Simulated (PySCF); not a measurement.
**How the numerical set-up moves the result for TeI⁺ (triplet)**

The method stays; parts of the set-up, such as the basis or the Hamiltonian, are changed.

Computed with PySCF 2.14.0. Level: method and basis as typed in the scripts.

5 further runs of the same task are left out: 1 for a known fault of the program, 4 that didn't finish.

## Step 1: The system as given

TeI⁺ (triplet): 2 atoms, charge 1, spin multiplicity 3.

Bond lengths: Te1–I2 2.457 Å.

## Step 2: The run that the others are compared with

Input file input.py:

```python
from pyscf import gto, scf, mcscf

mol = gto.M(
    atom='Te 0 0 0; I 0 0 2.457',
    basis='sto-3g',
    charge=1,
    spin=2,
    verbose=3,
)
mf = scf.ROHF(mol)
mf.kernel()
mc = mcscf.CASCI(mf, 3, 2)
mc.kernel()
mc.analyze()
mf.dip_moment()
print('orbital energies (hartree):', mf.mo_energy[..., max(0, mol.nelec[1]-3):mol.nelec[0]+3].round(4))
```

Run with:

```bash
$ OMP_NUM_THREADS=1 python input.py
```

The log of this run is left out.

In short: E(SCF) = -13397.618265 Eh, E(CAS) − E(SCF) = 0.00000 Eh.

No relativity is included for the heavy element. The bond length is a typed value, not an optimised one. The dipole of an ion depends on the origin. The triplet is typed in the script; nothing here shows that it is the ground state.

## Step 3: Lanl2dz (core potential on)

Run 1 changes basis set: sto-3g → lanl2dz; core potential: off → on. The core potential changes with it: totals don't compare.

Changes to input.py since step 2:

```diff
@@ -4,3 +4,4 @@
     atom='Te 0 0 0; I 0 0 2.457',
-    basis='sto-3g',
+    basis='lanl2dz',
+    ecp={'Te': 'lanl2dz', 'I': 'lanl2dz'},
     charge=1,
```

Run with:

```bash
$ OMP_NUM_THREADS=1 python input.py
```

The program printed:

```text
converged SCF energy = -18.6940431068171
CASCI E = -18.6940431068171  E(CI) = -1.54627871271693  S^2 = 2.0000000

WARN: System has nonzero charge 1; the dipole moment is origin-dependent.
Location of origin: [0. 0. 0.]

Dipole moment(X, Y, Z, Debye): -0.00000,  0.00000,  2.93449
orbital energies (hartree): [-0.6779 -0.644  -0.644  -0.4452 -0.4452 -0.1867  0.2256  0.2365]
```

Run time: 0.8 s. Hardware: 1 thread of Arm Neoverse V1, shared host.

This run: E(SCF) = -18.694043 Eh, E(CAS) − E(SCF) = 0.00000 Eh.

## Step 4: Cartesian functions on

Run 2 changes Cartesian functions: off → on.

Changes to input.py since step 2:

```diff
@@ -7,2 +7,3 @@
     spin=2,
+    cart=True,
     verbose=3,
```

Run with:

```bash
$ OMP_NUM_THREADS=1 python input.py
```

The program printed:

```text
converged SCF energy = -13405.0922512632
CASCI E = -13405.0922512632  E(CI) = -1.41438492667294  S^2 = 2.0000000

WARN: System has nonzero charge 1; the dipole moment is origin-dependent.
Location of origin: [0. 0. 0.]

Dipole moment(X, Y, Z, Debye): -0.00000,  0.00000,  3.87578
orbital energies (hartree): [-0.6108 -0.5943 -0.5943 -0.3816 -0.3816 -0.0538 16.0322 17.4659]
```

Wall time 1.3 s (1 thread of Arm Neoverse V1, shared host).

This run: E(SCF) = -13405.092251 Eh, E(CAS) − E(SCF) = 0.00000 Eh.

## Step 5: Spin-free X2C on

Run 3 changes spin-free X2C: off → on.

Changes to input.py since step 2:

```diff
@@ -10,2 +10,3 @@
 mf = scf.ROHF(mol)
+mf = mf.sfx2c1e()
 mf.kernel()
```

Run with:

```bash
$ OMP_NUM_THREADS=1 python input.py
```

The program printed:

```text
converged SCF energy = -13651.66759767
CASCI E = -13651.6675976700  E(CI) = -1.43391335143497  S^2 = 2.0000000
Dipole moment(X, Y, Z, Debye):  0.00000,  0.00000,  3.79410
orbital energies (hartree): [-0.6215 -0.6016 -0.6016 -0.3905 -0.3905 -0.0679]
```

It took 1.4 s on 1 thread of Arm Neoverse V1, shared host.

This run: E(SCF) = -13651.667598 Eh, E(CAS) − E(SCF) = 0.00000 Eh.

## Step 6: Comparison

| run | E(SCF) (hartree) | from base (eV) | functions |
| --- | --- | --- | --- |
| base | -13397.618265 | 0 | 54 |
| lanl2dz (core potential on) | -18.694043 | not comparable | 16 |
| Cartesian functions on | -13405.092251 | -203.3775 | n/a |
| spin-free X2C on | -13651.667598 | -6913.0345 | 54 |

Wall time on 1 thread of Arm Neoverse V1, shared host, start-up included: base 1.3 s; lanl2dz (core potential on) 0.8 s; Cartesian functions on 1.3 s; spin-free X2C on 1.4 s.

Of the runs whose energies can be compared, “spin-free X2C on” moves the SCF energy most (-6913.035 eV). Scalar relativity lowers the total energy by 6913.03 eV, nearly all of it in the inner shells; a basis contracted without relativity catches only part of it.
